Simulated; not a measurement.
# CaMnO3, perovskite type: one geometry, two states

Aim: solve CaMnO3, perovskite type (a borrowed structure type, volume estimated) from each of its saved states, at one geometry and mesh, and see which is lowest and how they differ.

All numbers below are computed with an electronic-structure code (DFT, LDA, with U_eff = 1.56 eV on Mn d, plane waves, PAW).

## 1. The system as given

Symmetry: Pm-3m, No. 221, cubic system. The conventional cell has a = 3.840 Å, b = 3.840 Å, c = 3.840 Å, α = 90.00°, β = 90.00°, γ = 90.00°. Mn (site symmetry m-3m) has 6 O at 1.92 Å as nearest neighbours. O (site symmetry 4/mmm) is surrounded by 2 Mn at 1.92 Å and 4 Ca at 2.72 Å. Around Ca (site symmetry m-3m) lie 12 O at 2.72 Å.

Symmetry-reduced, conventional setting; the input below types the cell that was run:

```cif
data_structure
_symmetry_space_group_name_H-M 'Pm-3m'
_symmetry_Int_Tables_number 221
_cell_length_a 3.8400
_cell_length_b 3.8400
_cell_length_c 3.8400
_cell_angle_alpha 90.000
_cell_angle_beta 90.000
_cell_angle_gamma 90.000
_cell_volume 56.62
loop_
_atom_site_label
_atom_site_type_symbol
_atom_site_symmetry_multiplicity
_atom_site_Wyckoff_symbol
_atom_site_fract_x
_atom_site_fract_y
_atom_site_fract_z
_atom_site_occupancy
Mn1 Mn 1 a 0.00000 0.00000 0.00000 1
O1 O 3 d 0.50000 0.00000 0.00000 1
Ca1 Ca 1 b 0.50000 0.50000 0.50000 1
```

The states: A, Mn1 up, Mn2 down (collinear spin); B, Mn1 up, Mn2 up (collinear spin). Each run reads its own saved solution as saved_state.

## 2. Run from state A

input.yaml

```yaml
crystal:
  lattice:
    - [0.0, 3.840024, 3.840024]
    - [3.840024, 0.0, 3.840024]
    - [3.840024, 3.840024, 0.0]
  atoms:
    - { symbol: Mn, position: [0.0, 0.0, 0.0], spin: 3.0 }
    - { symbol: Mn, position: [0.5, 0.5, 0.5], spin: -3.0 }
    - { symbol: O, position: [0.75, 0.25, 0.25] }
    - { symbol: O, position: [0.25, 0.75, 0.75] }
    - { symbol: O, position: [0.25, 0.75, 0.25] }
    - { symbol: O, position: [0.75, 0.25, 0.75] }
    - { symbol: O, position: [0.25, 0.25, 0.75] }
    - { symbol: O, position: [0.75, 0.75, 0.25] }
    - { symbol: Ca, position: [0.25, 0.25, 0.25] }
    - { symbol: Ca, position: [0.75, 0.75, 0.75] }
kpoints:
  mp_grid: { grid: [5, 5, 5], shift: [0, 0, 0] }
  band_path:
    path:
      - [0.0, 0.0, 0.0]
      - [0.5, 0.0, 0.5]
      - [0.5, 0.5, 1.0]
      - [0.0, 0.0, 0.0]
      - [1.0, 1.0, 1.0]
      - [0.5, 0.0, 0.5]
      - [1.0, 1.0, 1.0]
      - [0.5, 0.5, 1.0]
    npoints: 8
magnetization:
  spin_polarized: true
scf:
  occupations: { method: fermi_dirac, width: 0.0391 }
  lower_state_search: "off"
  max_iter: 200
hamiltonian:
  pseudopotentials: { kind: paw }
  xc: lda
  hubbard:
    projectors: all-electron-ortho-atomic
    sites: [{ species: Mn, l: d, u_eff: 1.56 }]
basis:
  ecutwfc: 420
  fft_grid_basis: typed
output:
  forces: true
  stress: true
  eigenvalues: true
  bader: true
  populations: true
  elf: true
  write_potential: true
  volumetric_format: npy
  dos:
    e_range: [-12, 8]
    de: 0.05
    projected: { site_lists: { Ca: [Ca], Mn: [Mn], O: [O] } }
checkpoint:
  read: saved_state
```

## 4. Run from state B

input.yaml, as its differences from that of step 2:

```diff
@@ -7,3 +7,3 @@
     - { symbol: Mn, position: [0.0, 0.0, 0.0], spin: 3.0 }
-    - { symbol: Mn, position: [0.5, 0.5, 0.5], spin: -3.0 }
+    - { symbol: Mn, position: [0.5, 0.5, 0.5], spin: 3.0 }
     - { symbol: O, position: [0.75, 0.25, 0.25] }
@@ -18,13 +18,2 @@
   mp_grid: { grid: [5, 5, 5], shift: [0, 0, 0] }
-  band_path:
-    path:
-      - [0.0, 0.0, 0.0]
-      - [0.5, 0.0, 0.5]
-      - [0.5, 0.5, 1.0]
-      - [0.0, 0.0, 0.0]
-      - [1.0, 1.0, 1.0]
-      - [0.5, 0.0, 0.5]
-      - [1.0, 1.0, 1.0]
-      - [0.5, 0.5, 1.0]
-    npoints: 8
 magnetization:
```

(Steps that only read results are left out.)

**Question.** What will these runs give? Wanted: for each run, free energy; largest site moment; size of the net moment; gap; pressure; largest force.

The runs gave:

```tsv
state	free energy (meV/atom)	largest site moment (μB)	size of the net moment (μB/cell)	gap (eV)	pressure (GPa)	largest force (eV/Å)	SCF cycles
A	0.0	2.40	0.00	0.44	-22.0	0.00	9
B	19.1	2.50	6.22	metal	-20.1	0.00	14
```

State A lies lowest, 19.1 meV per atom under state B. They differ in kind: A is gapped, B is a metal. At the same volume their pressures differ by 1.9 GPa. Every run converged, so convergence alone does not show that a state is the lowest.

Timing: of two timed runs behind this (inputs of 10 atoms), the shorter took 45 s of wall time and the longer 48 s, on 2 threads (processor not recorded). The program was a development build.
